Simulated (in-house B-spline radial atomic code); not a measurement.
# Cs³⁺ in a hard spherical wall

Wanted: the cost of confining Cs³⁺, radius by radius. More than one configuration is followed.

Method: non-relativistic PBE, spin-polarised, spherical fractional occupations, point nucleus, basis-set limit. Code: in-house B-spline radial atomic code version 1.

### 1 The atom as given

| Quantity | Value |
| --- | --- |
| element | caesium (Z = 55) |
| charge | +3 |
| electrons | 52 |
| configuration | [Kr] 4d10 5s2 5p4 |
| Hamiltonian | non-relativistic |
| nucleus | point |

The outer shells:

[Kr] 4d10 5s2 5p4
```
[Kr] core
4d [↑↓][↑↓][↑↓][↑↓][↑↓]
5s [↑↓]
5p [↑↓][↑ ][↑ ]
```

Where spins are not typed, each open shell is filled with up spins first.

Settings of the run:

```ini
Z = 55
electrons = 52.0
configuration = [Kr] 4d10 5s2 5p4
hamiltonian = nr
method = pbe,pbe
spin_polarised = True
```

This reference run was done before. Its total energy is -7553.839135 hartree, and its levels are (the highest eight at most):

```
orbital  occupation  energy (eV)  <r> (bohr)
  4p up           3      -186.67      0.7516
4p down           3      -186.45      0.7512
  4d up           5      -106.78      0.8298
4d down           5      -106.48      0.8276
  5s up           1      -52.254       1.737
5s down           1      -50.481       1.735
  5p up           3      -40.107       1.932
5p down           1      -38.310       1.941
```

### 2 Wall at 7.85 bohr, configuration [Kr] 4d10 5s2 5p4

Settings: those of step 1 with these lines changed.

```diff
@@ -6 +6,2 @@
 spin_polarised = True
+wall_radius = 7.85
```

The program writes no log. Results of the run, from its result record (rounded, main fields):

```text
status: converged
iterations: 10
energy [hartree]: {"total": -7553.8391329, "kinetic": 7551.27029861, "nuclear": -17851.2583876, "coulomb": 2931.46521632, "xc": -185.316260258}
orbitals [hartree, bohr; first row names the columns]:
  - ["name", "occ", "eps", "<r>"]
  - ["1s up", 1.0, -1259.1232, 0.027627]
  - ["1s down", 1.0, -1259.1194, 0.027627]
  - ["2s up", 1.0, -193.22845, 0.11867]
  - ["2s down", 1.0, -193.22663, 0.11867]
  - ["2p up", 3.0, -182.14827, 0.10097]
  - ["2p down", 3.0, -182.14499, 0.10097]
  - ["3s up", 1.0, -40.9837, 0.3132]
  - ["3s down", 1.0, -40.980439, 0.31319]
  - ["3p up", 3.0, -36.270608, 0.30334]
  - ["3p down", 3.0, -36.266822, 0.30333]
  - ["3d up", 5.0, -27.502564, 0.27394]
  - ["3d down", 5.0, -27.498954, 0.27393]
  - ["4s up", 1.0, -8.5581959, 0.72417]
  - ["4s down", 1.0, -8.550611, 0.72404]
  - ["4p up", 3.0, -6.8599813, 0.75156]
  - ["4p down", 3.0, -6.8519349, 0.75115]
  - ["4d up", 5.0, -3.9240741, 0.82979]
  - ["4d down", 5.0, -3.9132245, 0.82761]
  - ["5s up", 1.0, -1.9202986, 1.7367]
  - ["5s down", 1.0, -1.8551568, 1.735]
  - ["5p up", 3.0, -1.4738887, 1.9315]
  - ["5p down", 1.0, -1.4078606, 1.9411]
sum_r [bohr^k]: {"-1": 324.5683, "1": 31.53488, "2": 38.4041}
pressure [GPa]: 0.0002355811
energy_minus_base [hartree]: 1.8582532e-06
```

Run time: 0.1 s. Hardware: 1 thread, shared host.

energy_minus_base is the energy less that of the reference run. pressure is −dE/dV on the wall, from the slope of the orbitals there.

### 3 Wall at 3.44 bohr, configuration [Kr] 4d10 5s2 5p4

Settings: those of step 2 with these lines changed.

```diff
@@ -6,2 +6,2 @@
 spin_polarised = True
-wall_radius = 7.85
+wall_radius = 3.44
```

Results of the run:

```text
status: converged
iterations: 9
energy [hartree]: {"total": -7553.50549239, "kinetic": 7553.67683848, "nuclear": -17860.6997474, "coulomb": 2939.06115978, "xc": -185.543743245}
orbitals [hartree, bohr; first row names the columns]:
  - ["name", "occ", "eps", "<r>"]
  - ["1s up", 1.0, -1258.9541, 0.027627]
  - ["1s down", 1.0, -1258.9498, 0.027627]
  - ["2s up", 1.0, -193.06676, 0.11867]
  - ["2s down", 1.0, -193.06467, 0.11867]
  - ["2p up", 3.0, -181.98574, 0.10097]
  - ["2p down", 3.0, -181.98198, 0.10097]
  - ["3s up", 1.0, -40.827332, 0.31322]
  - ["3s down", 1.0, -40.823595, 0.31321]
  - ["3p up", 3.0, -36.113995, 0.30336]
  - ["3p down", 3.0, -36.109657, 0.30335]
  - ["3d up", 5.0, -27.345437, 0.27397]
  - ["3d down", 5.0, -27.341296, 0.27396]
  - ["4s up", 1.0, -8.4137777, 0.72464]
  - ["4s down", 1.0, -8.40524, 0.72451]
  - ["4p up", 3.0, -6.7165822, 0.75231]
  - ["4p down", 3.0, -6.7075585, 0.75187]
  - ["4d up", 5.0, -3.7843232, 0.83212]
  - ["4d down", 5.0, -3.7722044, 0.82969]
  - ["5s up", 1.0, -1.8030917, 1.6779]
  - ["5s down", 1.0, -1.7325497, 1.6737]
  - ["5p up", 3.0, -1.328664, 1.7877]
  - ["5p down", 1.0, -1.2556733, 1.7867]
sum_r [bohr^k]: {"-1": 324.74, "1": 30.85683, "2": 35.12528}
pressure [GPa]: 158.4535
energy_minus_base [hartree]: 0.333642367
```

Wall time 0.08 s (1 thread, shared host).

### 4 Wall at 1.87 bohr, configuration [Kr] 4d10 5s2 5p4

Settings: those of step 3 with these lines changed.

```diff
@@ -6,2 +6,2 @@
 spin_polarised = True
-wall_radius = 3.44
+wall_radius = 1.87
```

Results of the run:

```text
status: converged
iterations: 8
energy [hartree]: {"total": -7538.58923926, "kinetic": 7613.14726971, "nuclear": -17990.7646466, "coulomb": 3027.73674109, "xc": -188.708603409}
orbitals [hartree, bohr; first row names the columns]:
  - ["name", "occ", "eps", "<r>"]
  - ["1s up", 1.0, -1256.6612, 0.027628]
  - ["1s down", 1.0, -1256.6459, 0.027627]
  - ["2s up", 1.0, -190.9448, 0.1187]
  - ["2s down", 1.0, -190.9366, 0.1187]
  - ["2p up", 3.0, -179.84097, 0.101]
  - ["2p down", 3.0, -179.82711, 0.101]
  - ["3s up", 1.0, -38.894387, 0.3138]
  - ["3s down", 1.0, -38.880884, 0.31377]
  - ["3p up", 3.0, -34.172421, 0.30404]
  - ["3p down", 3.0, -34.156786, 0.30401]
  - ["3d up", 5.0, -25.380782, 0.27483]
  - ["3d down", 5.0, -25.365643, 0.27479]
  - ["4s up", 1.0, -6.8908266, 0.7346]
  - ["4s down", 1.0, -6.8640215, 0.73435]
  - ["4p up", 3.0, -5.2133543, 0.76209]
  - ["4p down", 3.0, -5.1853007, 0.76137]
  - ["4d up", 5.0, -2.2979648, 0.824]
  - ["4d down", 5.0, -2.2653671, 0.82182]
  - ["5s up", 1.0, 0.98275061, 1.1608]
  - ["5s down", 1.0, 1.0811707, 1.1594]
  - ["5p up", 3.0, 1.8694142, 1.1542]
  - ["5p down", 1.0, 1.9686107, 1.1535]
sum_r [bohr^k]: {"-1": 327.1048, "1": 27.30321, "2": 23.64831}
pressure [GPa]: 27664.1
energy_minus_base [hartree]: 15.2498955
```

It took 0.07 s on 1 thread, shared host.

### 5 Wall at 7.85 bohr, configuration [Kr] 4d10 5s1 5p4 5d1

Settings of the run:

```ini
Z = 55
electrons = 52.0
configuration = [Kr] 4d10 5s1 5p4 5d1
hamiltonian = nr
method = pbe,pbe
spin_polarised = True
wall_radius = 7.85
```

Results of the run:

```text
status: converged
iterations: 10
energy [hartree]: {"total": -7552.82186989, "kinetic": 7550.27672707, "nuclear": -17843.2694666, "coulomb": 2925.41975446, "xc": -185.248884852}
orbitals [hartree, bohr; first row names the columns]:
  - ["name", "occ", "eps", "<r>"]
  - ["1s up", 1.0, -1259.2562, 0.027627]
  - ["1s down", 1.0, -1259.2497, 0.027626]
  - ["2s up", 1.0, -193.35289, 0.11867]
  - ["2s down", 1.0, -193.34772, 0.11867]
  - ["2p up", 3.0, -182.27304, 0.10097]
  - ["2p down", 3.0, -182.26668, 0.10097]
  - ["3s up", 1.0, -41.108795, 0.3132]
  - ["3s down", 1.0, -41.10217, 0.31318]
  - ["3p up", 3.0, -36.395816, 0.30334]
  - ["3p down", 3.0, -36.388536, 0.30332]
  - ["3d up", 5.0, -27.627484, 0.27395]
  - ["3d down", 5.0, -27.620157, 0.27393]
  - ["4s up", 1.0, -8.6826304, 0.72398]
  - ["4s down", 1.0, -8.666385, 0.72364]
  - ["4p up", 3.0, -6.984003, 0.75128]
  - ["4p down", 3.0, -6.9667197, 0.7504]
  - ["4d up", 5.0, -4.0467125, 0.82891]
  - ["4d down", 5.0, -4.0236489, 0.82475]
  - ["5s up", 1.0, -2.0168087, 1.7199]
  - ["5p up", 3.0, -1.5620867, 1.9031]
  - ["5p down", 1.0, -1.4346467, 1.9153]
  - ["5d up", 1.0, -0.88864469, 2.4668]
sum_r [bohr^k]: {"-1": 324.4231, "1": 32.11635, "2": 41.30539}
pressure [GPa]: 0.005342221
energy_minus_base [hartree]: 1.01726487
```

Wall time 0.1 s (1 thread, shared host).

### 6 Wall at 3.44 bohr, configuration [Kr] 4d10 5s1 5p4 5d1

Settings: those of step 5 with these lines changed.

```diff
@@ -6,2 +6,2 @@
 spin_polarised = True
-wall_radius = 7.85
+wall_radius = 3.44
```

Results of the run:

```text
status: converged
iterations: 9
energy [hartree]: {"total": -7552.33430344, "kinetic": 7553.30773566, "nuclear": -17855.9517285, "coulomb": 2935.87986971, "xc": -185.570180326}
orbitals [hartree, bohr; first row names the columns]:
  - ["name", "occ", "eps", "<r>"]
  - ["1s up", 1.0, -1259.0266, 0.027627]
  - ["1s down", 1.0, -1259.0196, 0.027626]
  - ["2s up", 1.0, -193.12943, 0.11867]
  - ["2s down", 1.0, -193.1228, 0.11867]
  - ["2p up", 3.0, -182.04856, 0.10097]
  - ["2p down", 3.0, -182.04088, 0.10097]
  - ["3s up", 1.0, -40.893211, 0.31323]
  - ["3s down", 1.0, -40.885547, 0.31321]
  - ["3p up", 3.0, -36.179899, 0.30337]
  - ["3p down", 3.0, -36.17146, 0.30335]
  - ["3d up", 5.0, -27.410645, 0.27399]
  - ["3d down", 5.0, -27.401866, 0.27396]
  - ["4s up", 1.0, -8.484803, 0.72459]
  - ["4s down", 1.0, -8.4661005, 0.7243]
  - ["4p up", 3.0, -6.7874805, 0.75224]
  - ["4p down", 3.0, -6.7678158, 0.75136]
  - ["4d up", 5.0, -3.854799, 0.83194]
  - ["4d down", 5.0, -3.8289688, 0.82734]
  - ["5s up", 1.0, -1.8667962, 1.6733]
  - ["5p up", 3.0, -1.3899079, 1.7818]
  - ["5p down", 1.0, -1.2462686, 1.7779]
  - ["5d up", 1.0, -0.58696224, 1.9628]
sum_r [bohr^k]: {"-1": 324.6537, "1": 31.10023, "2": 36.09645}
pressure [GPa]: 203.5042
energy_minus_base [hartree]: 1.50483132
```

Run time: 0.08 s. Hardware: 1 thread, shared host.

### 7 Wall at 1.87 bohr, configuration [Kr] 4d10 5s1 5p4 5d1

Settings: those of step 6 with these lines changed.

```diff
@@ -6,2 +6,2 @@
 spin_polarised = True
-wall_radius = 3.44
+wall_radius = 1.87
```

Results of the run:

```text
status: converged
iterations: 9
energy [hartree]: {"total": -7536.17084868, "kinetic": 7613.88671516, "nuclear": -17991.1854519, "coulomb": 3030.02972234, "xc": -188.901834267}
orbitals [hartree, bohr; first row names the columns]:
  - ["name", "occ", "eps", "<r>"]
  - ["1s up", 1.0, -1256.6124, 0.027627]
  - ["1s down", 1.0, -1256.5895, 0.027627]
  - ["2s up", 1.0, -190.86961, 0.1187]
  - ["2s down", 1.0, -190.84316, 0.1187]
  - ["2p up", 3.0, -179.76465, 0.101]
  - ["2p down", 3.0, -179.73561, 0.101]
  - ["3s up", 1.0, -38.843822, 0.31389]
  - ["3s down", 1.0, -38.816515, 0.3138]
  - ["3p up", 3.0, -34.121296, 0.30414]
  - ["3p down", 3.0, -34.091199, 0.30405]
  - ["3d up", 5.0, -25.325566, 0.27495]
  - ["3d down", 5.0, -25.293095, 0.27488]
  - ["4s up", 1.0, -6.881392, 0.73538]
  - ["4s down", 1.0, -6.8255775, 0.7349]
  - ["4p up", 3.0, -5.205637, 0.76321]
  - ["4p down", 3.0, -5.1475709, 0.7618]
  - ["4d up", 5.0, -2.2946484, 0.82609]
  - ["4d down", 5.0, -2.2269071, 0.82184]
  - ["5s up", 1.0, 0.95040109, 1.1615]
  - ["5p up", 3.0, 1.8373615, 1.1545]
  - ["5p down", 1.0, 2.0365624, 1.153]
  - ["5d up", 1.0, 3.5183479, 1.1194]
sum_r [bohr^k]: {"-1": 327.1125, "1": 27.28247, "2": 23.63416}
pressure [GPa]: 28795.87
energy_minus_base [hartree]: 17.6682861
```

It took 0.08 s on 1 thread, shared host.

### 8 Wall at 7.85 bohr, configuration [Kr] 4d9 4f1 5s2 5p4

Settings of the run:

```ini
Z = 55
electrons = 52.0
configuration = [Kr] 4d9 4f1 5s2 5p4
hamiltonian = nr
method = pbe,pbe
spin_polarised = True
wall_radius = 7.85
```

Results of the run:

```text
status: converged
iterations: 10
energy [hartree]: {"total": -7550.688094, "kinetic": 7548.12858423, "nuclear": -17835.5929415, "coulomb": 2921.77899304, "xc": -185.002729762}
orbitals [hartree, bohr; first row names the columns]:
  - ["name", "occ", "eps", "<r>"]
  - ["1s up", 1.0, -1259.414, 0.027627]
  - ["1s down", 1.0, -1259.4099, 0.027627]
  - ["2s up", 1.0, -193.52085, 0.11866]
  - ["2s down", 1.0, -193.50323, 0.11866]
  - ["2p up", 3.0, -182.44361, 0.10096]
  - ["2p down", 3.0, -182.42848, 0.10096]
  - ["3s up", 1.0, -41.206582, 0.31312]
  - ["3s down", 1.0, -41.188912, 0.31303]
  - ["3p up", 3.0, -36.496431, 0.30323]
  - ["3p down", 3.0, -36.477789, 0.30314]
  - ["3d up", 5.0, -27.740244, 0.27376]
  - ["3d down", 5.0, -27.718839, 0.27368]
  - ["4s up", 1.0, -8.7382941, 0.72192]
  - ["4s down", 1.0, -8.665472, 0.7218]
  - ["4p up", 3.0, -7.0355298, 0.74839]
  - ["4p down", 3.0, -6.9624468, 0.74814]
  - ["4d up", 5.0, -4.0873418, 0.82235]
  - ["4d down", 4.0, -4.0129676, 0.82134]
  - ["4f up", 1.0, -0.86346143, 1.3124]
  - ["5s up", 1.0, -1.9693956, 1.7132]
  - ["5s down", 1.0, -1.8776455, 1.722]
  - ["5p up", 3.0, -1.5122904, 1.9013]
  - ["5p down", 1.0, -1.4249657, 1.9241]
sum_r [bohr^k]: {"-1": 324.2835, "1": 31.78682, "2": 39.06537}
pressure [GPa]: 0.0004984386
energy_minus_base [hartree]: 3.15104076
```

Run time: 0.11 s. Hardware: 1 thread, shared host.

### 9 Wall at 3.44 bohr, configuration [Kr] 4d9 4f1 5s2 5p4

Settings: those of step 8 with these lines changed.

```diff
@@ -6,2 +6,2 @@
 spin_polarised = True
-wall_radius = 7.85
+wall_radius = 3.44
```

Results of the run:

```text
status: converged
iterations: 9
energy [hartree]: {"total": -7550.3544019, "kinetic": 7550.54152128, "nuclear": -17845.5945622, "coulomb": 2929.94999229, "xc": -185.251353303}
orbitals [hartree, bohr; first row names the columns]:
  - ["name", "occ", "eps", "<r>"]
  - ["1s up", 1.0, -1259.2343, 0.027627]
  - ["1s down", 1.0, -1259.2298, 0.027627]
  - ["2s up", 1.0, -193.34705, 0.11866]
  - ["2s down", 1.0, -193.32926, 0.11866]
  - ["2p up", 3.0, -182.26921, 0.10096]
  - ["2p down", 3.0, -182.25372, 0.10096]
  - ["3s up", 1.0, -41.036701, 0.31313]
  - ["3s down", 1.0, -41.018337, 0.31305]
  - ["3p up", 3.0, -36.32635, 0.30325]
  - ["3p down", 3.0, -36.306973, 0.30316]
  - ["3d up", 5.0, -27.56975, 0.27378]
  - ["3d down", 5.0, -27.547724, 0.2737]
  - ["4s up", 1.0, -8.5821659, 0.7225]
  - ["4s down", 1.0, -8.5076241, 0.72236]
  - ["4p up", 3.0, -6.8806699, 0.74928]
  - ["4p down", 3.0, -6.8058361, 0.749]
  - ["4d up", 5.0, -3.9366259, 0.82489]
  - ["4d down", 4.0, -3.8603036, 0.82373]
  - ["4f up", 1.0, -0.71531343, 1.2158]
  - ["5s up", 1.0, -1.8492557, 1.6626]
  - ["5s down", 1.0, -1.7520544, 1.666]
  - ["5p up", 3.0, -1.3674442, 1.7725]
  - ["5p down", 1.0, -1.2720579, 1.779]
sum_r [bohr^k]: {"-1": 324.4654, "1": 31.08125, "2": 35.68901}
pressure [GPa]: 158.852
energy_minus_base [hartree]: 3.48473286
```

Wall time 0.09 s (1 thread, shared host).

### 10 Wall at 1.87 bohr, configuration [Kr] 4d9 4f1 5s2 5p4

Settings: those of step 9 with these lines changed.

```diff
@@ -6,2 +6,2 @@
 spin_polarised = True
-wall_radius = 3.44
+wall_radius = 1.87
```

Results of the run:

```text
status: converged
iterations: 8
energy [hartree]: {"total": -7535.22242337, "kinetic": 7610.76304005, "nuclear": -17980.6232348, "coulomb": 3023.21770025, "xc": -188.579928825}
orbitals [hartree, bohr; first row names the columns]:
  - ["name", "occ", "eps", "<r>"]
  - ["1s up", 1.0, -1256.8491, 0.027628]
  - ["1s down", 1.0, -1256.8337, 0.027627]
  - ["2s up", 1.0, -191.12393, 0.11869]
  - ["2s down", 1.0, -191.10078, 0.11868]
  - ["2p up", 3.0, -180.02501, 0.10099]
  - ["2p down", 3.0, -180.00008, 0.10099]
  - ["3s up", 1.0, -38.992324, 0.31372]
  - ["3s down", 1.0, -38.961822, 0.3136]
  - ["3p up", 3.0, -34.273626, 0.30393]
  - ["3p down", 3.0, -34.240826, 0.30381]
  - ["3d up", 5.0, -25.494645, 0.27463]
  - ["3d down", 5.0, -25.460305, 0.27451]
  - ["4s up", 1.0, -6.971093, 0.73355]
  - ["4s down", 1.0, -6.8718387, 0.73342]
  - ["4p up", 3.0, -5.2917088, 0.76066]
  - ["4p down", 3.0, -5.1917932, 0.76028]
  - ["4d up", 5.0, -2.3716503, 0.82155]
  - ["4d down", 4.0, -2.2694284, 0.82033]
  - ["4f up", 1.0, 1.0685852, 0.91644]
  - ["5s up", 1.0, 0.9445732, 1.1602]
  - ["5s down", 1.0, 1.0818798, 1.1597]
  - ["5p up", 3.0, 1.830596, 1.1539]
  - ["5p down", 1.0, 1.9678647, 1.1538]
sum_r [bohr^k]: {"-1": 326.9204, "1": 27.36542, "2": 23.76877}
pressure [GPa]: 28014.39
energy_minus_base [hartree]: 18.6167114
```

Run time: 0.08 s. Hardware: 1 thread, shared host.

### 11 Results against the radius

| configuration | radius (bohr) | energy above the free system (eV) | pressure (GPa) | highest level (eV) |
| --- | --- | --- | --- | --- |
| [Kr] 4d10 5s2 5p4 | 7.85 | below noise | 0.000236 | -38.310 (5p down) |
| [Kr] 4d10 5s2 5p4 | 3.44 | 9.079 | 158 | -34.169 (5p down) |
| [Kr] 4d10 5s2 5p4 | 1.87 | 414.97 | 27664 | 53.569 (5p down) |
| [Kr] 4d10 5s1 5p4 5d1 | 7.85 | 27.681 | 0.00534 | -24.181 (5d up) |
| [Kr] 4d10 5s1 5p4 5d1 | 3.44 | 40.949 | 204 | -15.972 (5d up) |
| [Kr] 4d10 5s1 5p4 5d1 | 1.87 | 480.78 | 28796 | 95.739 (5d up) |
| [Kr] 4d9 4f1 5s2 5p4 | 7.85 | 85.744 | 0.000498 | -23.496 (4f up) |
| [Kr] 4d9 4f1 5s2 5p4 | 3.44 | 94.824 | 159 | -19.465 (4f up) |
| [Kr] 4d9 4f1 5s2 5p4 | 1.87 | 506.59 | 28014 | 53.548 (5p down) |

**Reading.** For [Kr] 4d10 5s2 5p4 the energy above the free reference is below noise at 7.85 bohr and 414.97 eV at 1.87 bohr, where the electrons press on it with 27664 GPa. Its highest level passes zero between 3.44 and 1.87 bohr; in smaller spheres the level is positive, pushed up by confinement, and the wall keeps the electron in. Of [Kr] 4d10 5s2 5p4 and [Kr] 4d10 5s1 5p4 5d1, the first stays lower at every radius that both share. At 1.87 bohr the lowest of all 3 is [Kr] 4d10 5s2 5p4. A hard wall is a crude model of an atom's surroundings.
